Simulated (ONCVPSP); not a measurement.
# An ONCV potential for N, from input to tests

Aim: build the potential from the settings below, then test how well it stands in for the atom: other configurations, scattering, ghost states and the plane-wave cutoff that it needs.

The numbers are computed with ONCVPSP 4.0.1.1 (patched build) (PBE, scalar-relativistic, spin-unpolarised reference atom).

**1. Settings**

Typed settings, in words:

```
element                 : nitrogen (N, Z = 7)
type                    : optimised norm-conserving Vanderbilt (ONCV)
frozen core             : [He]
valence charge          : 5
reference configuration : 2s2 2p3
partial waves           : 2s: rc 0.85 bohr, ncon 3, nbas 7, qcut 7.2 1/bohr, 2 projectors, debl 0.6 Ha; 2p: rc 1.85 bohr, ncon 4, nbas 7, qcut 6.1 1/bohr, 1 projector; d scattering state at 0.04 Ha: rc 1.65 bohr, ncon 4, nbas 8, qcut 5.1 1/bohr, 2 projectors, debl 2.7 Ha
local potential         : polynomial inside 0.75 bohr (lpopt 5, dvloc0 1 Ha)
core correction         : Teter function, fcfact 4.25, rcfact 1.55
```

The nodes and maxima of the atom's own shells, from an earlier all-electron run, set the scale for the radii.

All-electron outer shells of the reference configuration (PBE, scalar-relativistic, ld1.x):

| shell | level (eV) | outermost node (bohr) | outermost maximum (bohr) |
| --- | --- | --- | --- |
| 1s | -384.72 | – | 0.15 |
| 2s | -18.58 | 0.32 | 1.02 |
| 2p | -7.09 | – | 0.98 |

**2. Generation**

N.dat

```
# ATOM AND REFERENCE CONFIGURATION
# atsym  z   nc   nv     iexc    psfile
  N 7.00    1    2        4      upf
#
#   n    l    f
    1    0    2.00
    2    0    2.00
    2    1    3.00
#
# PSEUDOPOTENTIAL AND OPTIMIZATION
# lmax
    2
#
#   l,   rc,      ep,       ncon, nbas, qcut
    0    0.85    0.00    3    7    7.20
    1    1.85    0.00    4    7    6.10
    2    1.65    0.04    4    8    5.10
#
# LOCAL POTENTIAL
# lloc, lpopt,  rc(5),   dvloc0
    4    5    0.75    1.00
#
# VANDERBILT-KLEINMAN-BYLANDER PROJECTORs
# l, nproj, debl
    0    2    0.60
    1    1    3.80
    2    2    2.70
#
# MODEL CORE CHARGE
# icmod, fcfact, rcfact
    3    4.25    1.55
#
# LOG DERIVATIVE ANALYSIS
# epsh1, epsh2, depsh
   -2.00    5.00    0.02
#
# OUTPUT GRID
# rlmax, drl
    6.00    0.01
#
# TEST CONFIGURATIONS
# ncnf
    4
# nvcnf
#   n    l    f
    2
    2    0    2.00
    2    1    2.00
#
    2
    2    0    2.00
    2    1    1.00
#
    2
    2    0    2.00
    2    1    0.00
#
    2
    2    0    1.00
    2    1    4.00
#
```

On the command line:

```console
$ oncvpsp.x < N.dat > N.out
```

What the program wrote to N.out (without the consistency checks and plot data):

```text
ONCVPSP  (Optimized Norm-Conservinng Vanderbilt PSeudopotential)
scalar-relativistic version 4.0.1.1, modified

#   n    l    f        energy (Ha)
    1    0    2.00    -1.4138222E+01
    2    0    2.00    -6.8290674E-01
    2    1    3.00    -2.6054783E-01

Reference configufation results
  iterations    23
  all-electron total energy (Ha)   -5.44530351D+01

Begin loop to  construct optimized pseudo wave functions
and semi-local pseudopoentials for all angular momenta

WARNING wellstate: negative energy specified for n= 3 l=  0
WARNING scattering state with energy  0.25000000
WARNING will be used for the first projector

   Wellstate for l =  0  n =  3
     eigenvalue =   0.2500
     asymptotic potential =   0.7500
     half-point radius =  5.1742

Calculating optimized projector #   1

 for l=   0

    Fraction of norm inside rc  0.215433
    Optimizing pswf for qcut=   7.22 a_B^-1,  ecut=  26.04 Ha
    Residual kinetic energy error=  1.50D-03 Ha

    Energy error per electron        Cutoff
         Ha          eV             Ha
         0.01000     0.27211       18.10
         0.00100     0.02721       28.21
         0.00010     0.00272      158.92
         0.00001     0.00027      257.68

Calculating optimized projector #   2

 for l=   0

    Fraction of norm inside rc  0.039331
    Optimizing pswf for qcut=   7.22 a_B^-1,  ecut=  26.04 Ha
    Residual kinetic energy error=  3.82D-04 Ha

    Energy error per electron        Cutoff
         Ha          eV             Ha
         0.01000     0.27211       10.73
         0.00100     0.02721       22.14
         0.00010     0.00272       56.32
         0.00001     0.00027      258.57

Calculating optimized projector #   1

 for l=   1

    Fraction of norm inside rc  0.739074
    Optimizing pswf for qcut=   6.09 a_B^-1,  ecut=  18.55 Ha
    Residual kinetic energy error=  1.36D-04 Ha

    Energy error per electron        Cutoff
         Ha          eV             Ha
         0.01000     0.27211       12.42
         0.00100     0.02721       15.79
         0.00010     0.00272       20.55
         0.00001     0.00027       42.43

   Wellstate for l =  2  n =  3
     eigenvalue =   0.0400
     asymptotic potential =   0.5400
     half-point radius = 46.6008

   Wellstate for l =  2  n =  4
     eigenvalue =   2.7400
     asymptotic potential =   3.2400
     half-point radius =  2.8160

Calculating optimized projector #   1

 for l=   2

    Fraction of norm inside rc  0.000026
    Optimizing pswf for qcut=   5.10 a_B^-1,  ecut=  13.03 Ha
    Residual kinetic energy error=  2.41D-08 Ha

    Energy error per electron        Cutoff
         Ha          eV             Ha
         0.01000     0.27211        0.01
         0.00100     0.02721        0.10
         0.00010     0.00272        0.40
         0.00001     0.00027        1.67

Calculating optimized projector #   2

 for l=   2

    Fraction of norm inside rc  0.304697
    Optimizing pswf for qcut=   5.10 a_B^-1,  ecut=  13.03 Ha
    Residual kinetic energy error=  7.36D-03 Ha

    Energy error per electron        Cutoff
         Ha          eV             Ha
         0.01000     0.27211       12.05
         0.00100     0.02721       18.21
         0.00010     0.00272       50.42
         0.00001     0.00027       95.21

Construct Vanderbilt / Kleinmman-Bylander projectors

B matrix Hermiticity error, ll=   0
   1   2    2.8010E-05

  Orthonormal projector coefficients  2.0780E+01  5.2217E+00

B matrix Hermiticity error, ll=   2
   1   2    8.3975E-07

  Orthonormal projector coefficients -7.2056E+00 -2.6992E+00

Model core correction analysis
  based on d2Exc/dn_idn_j

d2excae - all-electron derivatives

   -5.195951D-02   -4.408260D-02
   -4.408555D-02   -4.150166D-02

d2excps - pseudofunction derivatives with no core correction

   -5.081679D-02   -4.597834D-02
   -4.598005D-02   -4.285456D-02

rms 2nd derivative error    1.606166E-03

rmatch, rhocmatch    0.4748    4.5684

Teter function model core charge with specified parameters

d2excps - pseudofunction derivatives with core correction

   -4.945374D-02   -4.520174D-02
   -4.520325D-02   -4.232465D-02

rms 2nd derivative error    1.537687E-03

Pseudoatom total energy   -9.566123

Diagnostic tests using Vanderbilt-Kleinman-Bylander pseudopotentials
  1 or more projectors used as specified by nproj input data

   l    rcore       rmatch      e in        delta e   norm test  slope test

   0   0.8532584   0.8791652  -0.6829067   0.0000495   1.0000430   0.9997364
   0   0.8532584   0.8791652   0.2500000   0.0004745   1.0000491   1.0000491

   1   1.8570265   1.9134098  -0.2605478  -0.0000013   0.9999985   1.0000042

   2   1.6575111   1.7078368   0.0400000   0.0000044   1.0000308   1.0000308
   2   1.6575111   1.7078368   2.7400000   0.0000066   1.0002052   1.0002052

 Testing for bound ghosts
   n   l    E NL Schr. Eq   E Basis Diag.   E Cutoff

   1   0       -0.682857       -0.579775    255.55

   2   1       -0.260549       -0.258865     44.72

 Testing for highly-localized positive-energy ghosts
       l    <radius>/rc     E Basis Diag.   E Cutoff

Test configuration 0

   n   l     f        eae           eps        diff
   1   0  2.0000  -14.13822183
   2   0  2.0000   -0.68290674   -0.68285726    4.95D-05
   2   1  3.0000   -0.26054783   -0.26054917   -1.34D-06

    Total energies and differences
      AE_ref= -5.44530351D+01  AE_tst= -5.44530351D+01  dif=  0.00D+00
      PS_ref= -9.56612333D+00  PS_tst= -9.56612333D+00  dif=  8.88D-15
      PSP excitation error= -8.88D-15

Test configuration 1

   n   l     f        eae           eps        diff
   1   0  2.0000  -14.76144207
   2   0  2.0000   -1.19296401   -1.19273786    2.26D-04
   2   1  2.0000   -0.76027961   -0.75567118    4.61D-03

    Total energies and differences
      AE_ref= -5.44530351D+01  AE_tst= -5.39535657D+01  dif=  4.99D-01
      PS_ref= -9.56612333D+00  PS_tst= -9.06813769D+00  dif=  4.98D-01
      PSP excitation error=  1.48D-03

Test configuration 2

   n   l     f        eae           eps        diff
   1   0  2.0000  -15.57681778
   2   0  2.0000   -1.80659260   -1.79802436    8.57D-03
   2   1  1.0000   -1.37852229   -1.35349788    2.50D-02

    Total energies and differences
      AE_ref= -5.44530351D+01  AE_tst= -5.28932188D+01  dif=  1.56D+00
      PS_ref= -9.56612333D+00  PS_tst= -8.02072063D+00  dif=  1.55D+00
      PSP excitation error=  1.44D-02

Test configuration 3

   n   l     f        eae           eps        diff
   1   0  2.0000  -16.56788995
   2   0  2.0000   -2.50354763   -2.46887946    3.47D-02

    Total energies and differences
      AE_ref= -5.44530351D+01  AE_tst= -5.11629894D+01  dif=  3.29D+00
      PS_ref= -9.56612333D+00  PS_tst= -6.33739381D+00  dif=  3.23D+00
      PSP excitation error=  6.13D-02

Test configuration 4

   n   l     f        eae           eps        diff
   1   0  2.0000  -14.16868230
   2   0  1.0000   -0.69934346   -0.70148777   -2.14D-03
   2   1  4.0000   -0.27594888   -0.27778278   -1.83D-03

    Total energies and differences
      AE_ref= -5.44530351D+01  AE_tst= -5.40301448D+01  dif=  4.23D-01
      PS_ref= -9.56612333D+00  PS_tst= -9.14309480D+00  dif=  4.23D-01
      PSP excitation error= -1.38D-04
```

It took 3.7 s on 1 thread of Neoverse-N1, shared host.

The projector energies used in the s channel were -0.683, 0.250 Ha; the program set a typed value aside.

Partial waves on a coarse radial grid (AE all-electron, PS pseudo):

```csv
r (bohr),2p AE,2p PS,2s AE,2s PS
0.093,0.0644,0.0215,-0.3762,0.0668
0.185,0.1910,0.0824,-0.3204,0.1399
0.278,0.3291,0.1768,-0.1075,0.2291
0.370,0.4532,0.2921,0.1361,0.3346
0.463,0.5575,0.4185,0.3623,0.4521
0.555,0.6389,0.5410,0.5468,0.5709
0.648,0.7005,0.6515,0.6895,0.6871
0.740,0.7424,0.7396,0.7891,0.7860
0.833,0.7680,0.8024,0.8530,0.8529
0.925,0.7795,0.8374,0.8860,0.8860
1.018,0.7798,0.8470,0.8952,0.8952
1.110,0.7715,0.8355,0.8860,0.8860
1.203,0.7562,0.8086,0.8630,0.8630
1.295,0.7362,0.7734,0.8305,0.8305
1.388,0.7124,0.7347,0.7912,0.7912
1.480,0.6864,0.6973,0.7481,0.7482
1.573,0.6585,0.6625,0.7024,0.7025
1.665,0.6299,0.6308,0.6565,0.6565
1.758,0.6007,0.6008,0.6103,0.6103
1.850,0.5719,0.5719,0.5657,0.5657
1.943,0.5431,0.5431,0.5222,0.5223
2.035,0.5152,0.5152,0.4812,0.4812
2.128,0.4878,0.4878,0.4420,0.4420
2.220,0.4616,0.4616,0.4055,0.4055
2.313,0.4361,0.4361,0.3710,0.3710
2.405,0.4119,0.4119,0.3392,0.3392
```

Densities times 4π (e/bohr³); a dash where the program caps the true core:

```csv
r (bohr),pseudo valence,true core,model core
0.093,1.191,–,18.46
0.278,2.571,–,12.29
0.463,4.357,5.311,5.263
0.648,5.28,0.5254,1.325
0.833,4.881,0.05465,0.1556
1.018,3.624,0.005862,0.003148
1.203,2.385,0.0006471,0.0003914
1.388,1.491,7.3e-05,5.267e-05
1.573,0.9311,8.387e-06,1.633e-05
1.758,0.5915,1.016e-06,3.361e-06
1.943,0.3789,1e-07,1.613e-06
2.128,0.2439,0,4.231e-07
2.313,0.1581,0,0
```

**3. Transferability, from the output's test configurations**

Energies count from the reference configuration 2s2 2p3; the error is all-electron less pseudo.

```csv
valence configuration,charge,ΔE all-electron (eV),error AE − PS (meV)
2s2 2p2,+1,13.591,+40
2s2 2p1,+2,42.444,+392
2s2 2p0,+3,89.526,+1668
2s1 2p4,0,11.507,-3.8
```

**4. Does it scatter like the atom?**

Taken from the files of the generation run. The phase is arctan(r·R′/R) of the radial function R, unwrapped, with energies in Ha. A pole is an energy at which the radial function vanishes at the test radius. The pseudo phase is shifted by a multiple of π to meet the all-electron one at the reference energy. Levels narrower than the energy grid can be missing from the poles. The last column is the largest difference on the grid between −0.5 and +0.5 Ha.

| channel | radius (bohr) | reference (Ha) | poles AE | poles PS | window around the reference with phases within 0.05 rad (Ha) | largest difference near zero (rad) |
| --- | --- | --- | --- | --- | --- | --- |
| s | 0.86 | -0.68 | none | none | the whole range | 0.000 |
| p | 1.88 | -0.26 | 0.21, 4.66 | 0.22 | below 0.9 | 0.010 |
| d | 1.68 | 0.04 | 3.83 | 3.83 | the whole range | 0.000 |

Phases (rad) along the scan:

```csv
E (Ha),p AE,p PS,d AE,d PS
-1.98,1.171,1.172,1.227,1.227
-1.62,1.092,1.094,1.195,1.195
-1.26,0.949,0.954,1.153,1.153
-0.90,0.610,0.618,1.098,1.097
-0.54,-0.369,-0.363,1.020,1.020
-0.18,-1.237,-1.237,0.905,0.905
0.18,-1.554,-1.549,0.722,0.722
0.54,-1.739,-1.722,0.414,0.414
0.90,-1.925,-1.880,-0.068,-0.068
1.26,-2.222,-2.094,-0.587,-0.588
1.62,-2.878,-2.493,-0.949,-0.949
1.98,-3.764,-3.246,-1.165,-1.165
2.34,-4.201,-3.910,-1.301,-1.301
2.70,-4.395,-4.228,-1.393,-1.393
3.06,-4.502,-4.388,-1.461,-1.461
3.42,-4.572,-4.483,-1.516,-1.517
3.78,-4.623,-4.546,-1.564,-1.565
4.14,-4.663,-4.593,-1.608,-1.611
4.50,-4.698,-4.630,-1.653,-1.659
4.86,-4.730,-4.661,-1.704,-1.716
```

**5. Convergence and ghost test**

Read off the output, the cutoffs (Ha) at which the residual kinetic energy of the hardest occupied pseudo-wave falls to 1 and 0.1 mHa per electron: 28 Ha and 159 Ha.

The program's own ghost test: no bound ghost flagged; no localised positive-energy state flagged.

Cutoff (Ha) at which the first wave of each channel reaches a given error (Ha per electron):

```csv
error,s,p,d
1.0e-02,18.1,12.4,0.0
3.2e-03,23.0,14.2,0.0
1.0e-03,28.2,15.8,0.1
3.2e-04,62.6,17.3,0.2
1.0e-04,158.9,20.5,0.4
3.2e-05,185.9,36.9,0.8
1.0e-05,257.7,42.4,1.7
```

**6. Outcome**

| quantity | value |
| --- | --- |
| cutoffs for 1 and 0.1 mHa per electron, occupied waves | 28 Ha and 159 Ha |
| bound ghosts | none found |
| GHOST(+) flags | none at low energy |
| largest test error (AE − PS) | +1668 meV, for 2s2 2p0 |
| largest phase difference near zero energy, channels read | 0.010 rad |
| rms error of d²Exc/dn², without and with the model core | 1.61 and 1.54 mHa |
| projector energies reset by the program | s: -0.683, 0.250 Ha |

The worst unpolarised test, 2s2 2p0, is off by 1668 meV on 89.5 eV; by total energies transferability rates as poor. That test lies far up in energy; among those under 40 eV, nearer to bonding, the largest error is 40 meV. It counts as of middling hardness, with 28 Ha needed at the looser tolerance. The tighter tolerance needs 159 Ha, and converged work needs a cutoff nearer that. At the looser tolerance the 2s wave is the slowest; 2p needs 16 Ha. The program's ghost test flags no bound state. Near zero energy the phases of the channels with partial waves agree within 0.010 rad. All of this concerns the isolated atom, not yet a solid.
